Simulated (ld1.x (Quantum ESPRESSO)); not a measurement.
# Cr: generating and testing an ultrasoft potential

Aim: build the potential from the settings below, then test how well it stands in for the atom: other configurations, scattering, ghost states and the plane-wave cutoff that it needs.

Program: ld1.x (Quantum ESPRESSO) 7.5. Reference atom: PBE, scalar-relativistic, spherical and spin-unpolarised. All values are calculated.

1 further run of the same task is left out (set aside as unsound or not needed).

### 1 The atom and the settings

The settings as typed:

* element: chromium (Cr, Z = 24)
* type: ultrasoft
* frozen core: [Ne] 3s2
* valence charge: 12
* reference configuration: 3p6 3d5 4s1 4p0
* partial waves: 4s (bound): rcut 2.45, rcutus 3.05 bohr; 4s channel at 0.1 Ry: rcut 2.45, rcutus 3.05 bohr; 3p (bound): rcut 1.40, rcutus 1.95 bohr; 4p (bound, empty): rcut 1.40, rcutus 1.95 bohr; 3d (bound): rcut 1.00, rcutus 1.25 bohr; 3d channel at 0.1 Ry: rcut 1.00, rcutus 1.25 bohr
* local potential: all-electron potential smoothed inside 1.35 bohr (lloc = -1)
* core correction: Bessel-smoothed model core inside 1.05 bohr
* augmentation charge: built from norm-conserving waves at rcut, not smoothed further

The outer shells as boxes (Hund's rule for the drawing; the calculation is spin-unpolarised):

```
[Ne] core
3s [↑↓]
3p [↑↓][↑↓][↑↓]
3d [↑ ][↑ ][↑ ][↑ ][↑ ]
4s [↑ ]
4p [  ][  ][  ]
```

An earlier all-electron run gives the scale for the radii.

All-electron outer shells of the reference configuration (PBE, scalar-relativistic, ld1.x):

| shell | level (eV) | outermost node (bohr) | outermost maximum (bohr) |
| --- | --- | --- | --- |
| 2p | -560.70 | – | 0.20 |
| 3s | -73.99 | 0.36 | 0.78 |
| 3p | -45.44 | 0.33 | 0.80 |
| 4s | -4.01 | 1.12 | 2.74 |
| 3d | -2.91 | – | 0.84 |
| 4p | -0.99 | 1.25 | 3.94 |

### 2 Generation

The input, Cr.in:

```
 &input
   title='Cr', zed=24., rel=1, dft='PBE', iswitch=3,
   config='[Ar] 3d5 4s1 4p0',
   nld=3, rlderiv=3.30, eminld=-5.0, emaxld=5.0, deld=0.02
 /
 &inputp
   pseudotype=3, tm=.true., lloc=-1, rcloc=1.35,
   nlcc=.true., new_core_ps=.true., rcore=1.05,
   file_pseudopw='Cr.UPF', file_wfcaegen='ae.wfc', file_wfcncgen='nc.wfc', file_beta='beta', file_chi='chi', file_wfcusgen='us.wfc'
 /
6
4S  1  0   1.00   0.00  2.45  3.05  0.0
4S  1  0   0.00   0.10  2.45  3.05  0.0
3P  2  1   6.00   0.00  1.40  1.95  0.0
4P  3  1   0.00   0.00  1.40  1.95  0.0
3D  3  2   5.00   0.00  1.00  1.25  0.0
3D  3  2   0.00   0.10  1.00  1.25  0.0
 &test
   configts(1)='3p6 3d5 4s1 4p0'
 /
```

The run is started by

```console
ld1.x < Cr.in > Cr.out
```

What the program wrote to Cr.out (without the banner and most projector matrices):

```text
     Program LD1 v.7.5
     --------------------------- All-electron run ----------------------------

     Cr
     scalar relativistic calculation

     atomic number is 24.00
     dft =PBE   lsd =0 sic =0 latt =0  beta=0.20 tr2=1.0E-14
     Exchange-correlation= PBE
                           (   1   4   3   4   0   0   0)
     mesh =1183 r(mesh) =  99.18097 a.u. xmin = -7.00 dx = 0.01250
     1 Ry =  13.60569312 eV, c = 137.03599908

     n l     nl                  e(Ry)          e(Ha)          e(eV)
     1 0     1S 1( 2.00)      -432.2430      -216.1215     -5880.9659
     2 0     2S 1( 2.00)       -49.0343       -24.5172      -667.1462
     2 1     2P 1( 6.00)       -41.2106       -20.6053      -560.6988
     3 0     3S 1( 2.00)        -5.4382        -2.7191       -73.9910
     3 1     3P 1( 6.00)        -3.3400        -1.6700       -45.4429
     3 2     3D 1( 5.00)        -0.2141        -0.1070        -2.9129
     4 0     4S 1( 1.00)        -0.2945        -0.1473        -4.0069
     4 1     4P 1( 0.00)        -0.0727        -0.0363        -0.9885

     final scf error:  2.9E-15 reached in  30 iterations

     Etot =   -2101.058399 Ry,   -1050.529200 Ha,  -28586.355814 eV

     Ekin =    2122.324354 Ry,    1061.162177 Ha,   28875.693865 eV
     Encl =   -5013.937674 Ry,   -2506.968837 Ha,  -68218.097330 eV
     Eh   =     887.776586 Ry,     443.888293 Ha,   12078.815786 eV
     Exc  =     -97.221665 Ry,     -48.610832 Ha,   -1322.768135 eV

     normalization and overlap integrals

     s(1S/1S) =  1.000000  <r> =   0.0636  <r2> =    0.0054  r(max) =   0.0417
     s(2S/2S) =  1.000000  <r> =   0.2931  <r2> =    0.1015  r(max) =   0.2428
     s(2P/2P) =  1.000000  <r> =   0.2598  <r2> =    0.0831  r(max) =   0.1988
     s(3S/3S) =  1.000000  <r> =   0.9019  <r2> =    0.9400  r(max) =   0.7764
     s(3P/3P) =  1.000000  <r> =   0.9660  <r2> =    1.1034  r(max) =   0.7961
     s(3D/3D) =  1.000000  <r> =   1.5165  <r2> =    3.3298  r(max) =   0.8369
     s(4S/4S) =  1.000000  <r> =   3.4357  <r2> =   13.7956  r(max) =   2.7441
     s(4P/4P) =  1.000000  <r> =   5.2574  <r2> =   33.3166  r(max) =   3.9430

     ------------------------ End of All-electron run ------------------------

     --------------------- Generating US pseudopotential ---------------------

      Generating local potential from pseudized AE potential:
      Matching radius rcloc =   1.3500

      Local pseudo, rcloc= 1.346 Estimated cut-off energy=    13.75 Ry

      Computing core charge for nlcc:

       r > 1.06 : true rho core
      Core charge pseudized with two Bessel functions
      Integrated core pseudo-charge :   2.83

      Wfc   4S  rcut= 2.452  Using Troullier-Martins method
      Wfc-us  4S rcutus= 3.071  Estimated cut-off energy=     4.85 Ry

      Wfc   4S  rcut= 2.452  Using Troullier-Martins method
      Wfc-us  4S rcutus= 3.071  Estimated cut-off energy=     5.70 Ry

      Wfc   3P  rcut= 1.415  Using Troullier-Martins method
      Wfc-us  3P rcutus= 1.958  Estimated cut-off energy=    22.64 Ry

      Wfc   4P  rcut= 1.415  Using Troullier-Martins method
      Wfc-us  4P rcutus= 1.958  Estimated cut-off energy=    42.96 Ry

      Wfc   3D  rcut= 0.997  Using Troullier-Martins method
      Wfc-us  3D rcutus= 1.249  Estimated cut-off energy=    72.67 Ry

      Wfc   3D  rcut= 0.997  Using Troullier-Martins method
      Wfc-us  3D rcutus= 1.249  Estimated cut-off energy=    73.84 Ry

     ------------------- End of pseudopotential generation -------------------

     [... the all-electron block is printed once more ...]


     Computing logarithmic derivative in   3.28943
     Computing logarithmic derivative in   3.28943
     Computing the partial wave expansion
     R is outside the sphere for l=    0 j= 0.00
     R is outside the sphere for l=    0 j= 0.00
     R is outside the sphere for l=    1 j= 0.00
     R is outside the sphere for l=    1 j= 0.00
     R is outside the sphere for l=    2 j= 0.00
     R is outside the sphere for l=    2 j= 0.00

     ---------------------- Testing the pseudopotential ----------------------

     Cr
     scalar relativistic calculation

     atomic number is 24.00   valence charge is 12.00
     dft =PBE   lsd =0 sic =0 latt =0  beta=0.20 tr2=1.0E-14
     mesh =1183 r(mesh) =  99.18097 xmin = -7.00 dx = 0.01250

     n l     nl             e AE (Ry)        e PS (Ry)    De AE-PS (Ry)
     2 1     3P   1( 6.00)       -3.33999       -3.33999       -0.00000
     3 2     3D   1( 5.00)       -0.21409       -0.21409       -0.00000
     1 0     4S   1( 1.00)       -0.29450       -0.29450        0.00000
     3 1     4P   1( 0.00)       -0.07265       -0.07102       -0.00163

     eps = 2.2E-15  iter =  6

     Etot =   -2101.058399 Ry,   -1050.529200 Ha,  -28586.355814 eV
     Etotps =  -124.290869 Ry,     -62.145434 Ha,   -1691.063421 eV

     Ekin =      36.593714 Ry,      18.296857 Ha,     497.882839 eV
     Encl =    -265.811137 Ry,    -132.905568 Ha,   -3616.544752 eV
     Ehrt =     102.593557 Ry,      51.296779 Ha,    1395.856459 eV
     Ecxc =     -21.937414 Ry,     -10.968707 Ha,    -298.473727 eV
     (Ecc =      -3.672180 Ry,      -1.836090 Ha,     -49.962559 eV)
     Epseu=      24.270411 Ry,      12.135205 Ha,     330.215761 eV

     ---------------------- End of pseudopotential test ----------------------
```

Run time: 2.1 s. Hardware: 1 thread, shared host. (Generation and the later configuration tests together.)

All-electron and pseudo partial waves u(r) = r·R(r), from the program's wave files:

| r (bohr) | 3d AE | 3d PS | 3p AE | 3p PS |
| --- | --- | --- | --- | --- |
| 0.152 | 0.1130 | 0.0153 | -0.5655 | 0.0325 |
| 0.305 | 0.3803 | 0.1091 | -0.1132 | 0.1242 |
| 0.458 | 0.6065 | 0.2982 | 0.5493 | 0.2562 |
| 0.610 | 0.7408 | 0.5233 | 0.9525 | 0.4009 |
| 0.762 | 0.7958 | 0.6999 | 1.0911 | 0.5314 |
| 0.915 | 0.7972 | 0.7774 | 1.0597 | 0.6251 |
| 1.068 | 0.7680 | 0.7683 | 0.9447 | 0.6671 |
| 1.220 | 0.7243 | 0.7243 | 0.8025 | 0.6555 |
| 1.372 | 0.6749 | 0.6749 | 0.6612 | 0.5997 |
| 1.525 | 0.6244 | 0.6244 | 0.5332 | 0.5153 |
| 1.678 | 0.5758 | 0.5758 | 0.4241 | 0.4215 |
| 1.830 | 0.5305 | 0.5305 | 0.3346 | 0.3346 |
| 1.982 | 0.4886 | 0.4886 | 0.2621 | 0.2621 |
| 2.135 | 0.4500 | 0.4500 | 0.2039 | 0.2039 |
| 2.288 | 0.4148 | 0.4148 | 0.1581 | 0.1581 |
| 2.440 | 0.3829 | 0.3829 | 0.1223 | 0.1223 |
| 2.592 | 0.3537 | 0.3537 | 0.0945 | 0.0945 |
| 2.745 | 0.3269 | 0.3269 | 0.0726 | 0.0726 |
| 2.898 | 0.3023 | 0.3023 | 0.0558 | 0.0558 |
| 3.050 | 0.2799 | 0.2799 | 0.0429 | 0.0429 |
| 3.202 | 0.2593 | 0.2593 | 0.0329 | 0.0329 |
| 3.355 | 0.2401 | 0.2401 | 0.0252 | 0.0252 |
| 3.508 | 0.2224 | 0.2224 | 0.0192 | 0.0192 |
| 3.660 | 0.2062 | 0.2062 | 0.0147 | 0.0147 |
| 3.812 | 0.1912 | 0.1912 | 0.0112 | 0.0112 |
| 3.965 | 0.1772 | 0.1772 | 0.0086 | 0.0086 |

### 3 Configuration tests

The input, Cr.test.in:

```
 &input
   title='Cr', zed=24., rel=1, dft='PBE', iswitch=2,
   config='[Ar] 3d5 4s1 4p0'
 /
 &test
   file_pseudo='Cr.UPF', nconf=8,
   configts(1)='3p6 3d5 4s1 4p0',
   configts(2)='3p6 3d5 4s0 4p0',
   configts(3)='3p6 3d4 4s0 4p0',
   configts(4)='3p6 3d3 4s0 4p0',
   configts(5)='3p6 3d4 4s1 4p0',
   configts(6)='3p6 3d4 4s1 4p1',
   configts(7)='3p5 3d5 4s1 4p0',
   configts(8)='3p6 3d5 4s0.5 4p0'
 /
```

The run is started by

```console
ld1.x < Cr.test.in > Cr.test.out
```

Cr.test.out, the pseudopotential blocks, each with the warnings that came before it:

```text
     ---------------------- Testing the pseudopotential ----------------------

     Cr
     scalar relativistic calculation

     atomic number is 24.00   valence charge is 12.00
     dft =PBE   lsd =0 sic =0 latt =0  beta=0.20 tr2=1.0E-14
     mesh =1183 r(mesh) =  99.18097 xmin = -7.00 dx = 0.01250

     n l     nl             e AE (Ry)        e PS (Ry)    De AE-PS (Ry)
     2 1     3P   1( 6.00)       -3.33999       -3.33999       -0.00000
     3 2     3D   1( 5.00)       -0.21409       -0.21409       -0.00000
     1 0     4S   1( 1.00)       -0.29450       -0.29450        0.00000
     3 1     4P   1( 0.00)       -0.07265       -0.07102       -0.00163

     eps = 2.2E-15  iter =  6

     Etot =   -2101.058399 Ry,   -1050.529200 Ha,  -28586.355814 eV
     Etotps =  -124.290869 Ry,     -62.145434 Ha,   -1691.063421 eV

     Ekin =      36.593714 Ry,      18.296857 Ha,     497.882839 eV
     Encl =    -265.811137 Ry,    -132.905568 Ha,   -3616.544752 eV
     Ehrt =     102.593557 Ry,      51.296779 Ha,    1395.856459 eV
     Ecxc =     -21.937414 Ry,     -10.968707 Ha,    -298.473727 eV
     (Ecc =      -3.672180 Ry,      -1.836090 Ha,     -49.962559 eV)
     Epseu=      24.270411 Ry,      12.135205 Ha,     330.215761 eV

     ---------------------- End of pseudopotential test ----------------------

     ---------------------- Testing the pseudopotential ----------------------

     Cr
     [...]
     n l     nl             e AE (Ry)        e PS (Ry)    De AE-PS (Ry)
     2 1     3P   1( 6.00)       -3.85684       -3.84984       -0.00700  !
     3 2     3D   1( 5.00)       -0.72577       -0.72264       -0.00313
     1 0     4S   1( 0.00)       -0.73147       -0.73501        0.00354
     3 1     4P   1( 0.00)       -0.44104       -0.46473        0.02369  !

     eps = 8.3E-17  iter =  9

     Etot =   -2100.551196 Ry,   -1050.275598 Ha,  -28579.454958 eV
     Etotps =  -123.782023 Ry,     -61.891011 Ha,   -1684.140215 eV
     dEtot_ae =       0.507204 Ry
     dEtot_ps =       0.508846 Ry,   Delta E=      -0.001643 Ry

     [...]
     ---------------------- End of pseudopotential test ----------------------

     Warning: n=3, l=1 expected 1 nodes, found 2
     ---------------------- Testing the pseudopotential ----------------------

     Cr
     [...]
     n l     nl             e AE (Ry)        e PS (Ry)    De AE-PS (Ry)
     2 1     3P   1( 6.00)       -4.88474       -4.89429        0.00955  !
     3 2     3D   1( 4.00)       -1.67988       -1.68745        0.00757  !
     1 0     4S   1( 0.00)       -1.37009       -1.36819       -0.00191
     3 1     4P   1( 0.00)       -0.98872       -1.28534        0.29662  !

     eps = 6.4E-17  iter =  9

     Etot =   -2099.371357 Ry,   -1049.685678 Ha,  -28563.402430 eV
     Etotps =  -122.602449 Ry,     -61.301224 Ha,   -1668.091292 eV
     dEtot_ae =       1.687043 Ry
     dEtot_ps =       1.688420 Ry,   Delta E=      -0.001378 Ry

     [...]
     ---------------------- End of pseudopotential test ----------------------

     BEWARE! Errors in PS-KS equations
     Warning: n=1, l=0 expected 0 nodes, found 4
     Warning: n=2, l=1 expected 0 nodes, found 1
     Warning: n=3, l=2 expected 0 nodes, found 1
     ---------------------- Testing the pseudopotential ----------------------

     Cr
     [...]
     n l     nl             e AE (Ry)        e PS (Ry)    De AE-PS (Ry)
     2 1     3P   1( 6.00)       -6.15492       -6.15492        0.00000
     3 2     3D   1( 3.00)       -2.87533       -0.26490       -2.61043  !
     1 0     4S   1( 0.00)       -2.13084       -2.13084        0.00000
     3 1     4P   1( 0.00)       -1.66504       -1.66504        0.00000

     eps = 7.0E-16  iter = 26

     Etot =   -2097.111372 Ry,   -1048.555686 Ha,  -28532.653769 eV
     Etotps =   -41.396421 Ry,     -20.698211 Ha,    -563.227003 eV
     dEtot_ae =       3.947027 Ry
     dEtot_ps =      82.894448 Ry,   Delta E=     -78.947420 Ry

     [...]
     ---------------------- End of pseudopotential test ----------------------
```

5 tests gave no usable energy difference (3p6 3d3 4s0 4p0; 3p6 3d4 4s1 4p0; 3p6 3d4 4s1 4p1; 3p5 3d5 4s1 4p0; others); the test run stopped with "negative rho".

Excitation and ionisation energies from 3p6 3d5 4s1 4p0, with the error of the potential. A star marks tests that logged a warning. The frozen-core shift comes from a second all-electron run, not shown, with the core orbitals held at their reference shape; it is that run's ΔE less the relaxed one.

```tsv
valence configuration	charge	ΔE all-electron (eV)	error AE − PS (meV)	frozen-core shift (meV)
3p6 3d5 4s0 4p0	+1	6.901	-22	+2.1
3p6 3d4 4s0 4p0 *	+2	22.953	-19	+8.9
```

### 4 Does it scatter like the atom?

Taken from the files of the generation run. The phase is arctan(r·u′/u) with u = r·R, unwrapped, with energies in Ry. A pole is an energy at which the radial function vanishes at the test radius. The pseudo phase is shifted by a multiple of π to meet the all-electron one at the reference energy. Levels narrower than the energy grid can be missing from the poles. Left out: p, where the overlap operator is not positive , so their phases aren't trusted. The last column is the largest difference on the grid between −1 and +1 Ry.

| channel | radius (bohr) | reference (Ry) | poles AE | poles PS | window around the reference with phases within 0.05 rad (Ry) | largest difference near zero (rad) |
| --- | --- | --- | --- | --- | --- | --- |
| s | 3.29 | -0.29 | 0.65 | 0.66, 4.89 | below 2.6 | 0.000 |
| d | 3.29 | -0.21 | -0.12, 2.65 | -0.12, 2.65 | the whole range | 0.001 |

Phases (rad) along the scan:

| E (Ry) | d AE | d PS | s AE | s PS |
| --- | --- | --- | --- | --- |
| -5.00 | 1.437 | 1.437 | 1.427 | 1.427 |
| -4.48 | 1.429 | 1.429 | 1.418 | 1.417 |
| -3.96 | 1.420 | 1.420 | 1.406 | 1.406 |
| -3.44 | 1.410 | 1.410 | 1.392 | 1.392 |
| -2.92 | 1.397 | 1.397 | 1.373 | 1.372 |
| -2.40 | 1.379 | 1.379 | 1.345 | 1.345 |
| -1.88 | 1.356 | 1.356 | 1.303 | 1.303 |
| -1.36 | 1.320 | 1.320 | 1.223 | 1.223 |
| -0.84 | 1.250 | 1.250 | 1.001 | 1.001 |
| -0.32 | 0.688 | 0.688 | -0.383 | -0.383 |
| 0.20 | -1.892 | -1.892 | -1.395 | -1.395 |
| 0.72 | -2.326 | -2.326 | -1.587 | -1.587 |
| 1.24 | -3.865 | -3.866 | -1.693 | -1.692 |
| 1.76 | -4.479 | -4.479 | -1.810 | -1.809 |
| 2.28 | -4.646 | -4.646 | -2.061 | -2.063 |
| 2.80 | -4.735 | -4.736 | -3.217 | -3.310 |
| 3.32 | -4.812 | -4.812 | -4.295 | -4.346 |
| 3.84 | -4.915 | -4.914 | -4.521 | -4.558 |
| 4.36 | -5.173 | -5.169 | -4.612 | -4.649 |
| 4.88 | -6.683 | -6.652 | -4.665 | -4.711 |

### 5 Plane-wave convergence, by spherical Bessel functions

This step uses the generator's waves and projectors in a separate script. Basis: spherical Bessel functions vanishing at 20 bohr, q² up to the cutoff; potential fixed at the reference.

No cutoffs are read. The overlap operator is not positive in p (lowest eigenvalue -262.174), so the test is not defined there. Ghost test: ghost state, bound below the all-electron valence or empty levels of the same l: s at -367.8 eV (p not tested).

### 6 What came out

| quantity | value |
| --- | --- |
| cutoffs | not determined |
| bound ghosts | s at -367.77 eV |
| largest test error (AE − PS) | -22 meV, for 3p6 3d5 4s0 4p0 (5 tests unsolved) |
| largest phase difference near zero energy, channels read | 0.001 rad |
| lowest eigenvalue of the overlap (Bessel basis) | -262.174 (p) |

What this shows: It has a bound ghost (s), a state that the atom doesn't have, and that rules the file out. The overlap operator is not positive definite in p, so a plane-wave run would break down once the basis is large enough. The worst unpolarised test, 3p6 3d5 4s0 4p0, is off by 22 meV on 6.9 eV; by total energies transferability rates as good where solved. Atomic tests can pass in spite of a ghost, since they solve only for the levels asked. Freezing the core alone would shift it much less, so the error comes from the pseudisation. The test run broke off, so later configurations gave nothing; the verdict rests on few tests. No cutoffs are read. Near zero energy the phases of the channels with partial waves that could be evaluated agree within 0.001 rad. These are tests on the free atom; a crystal test is still owed.
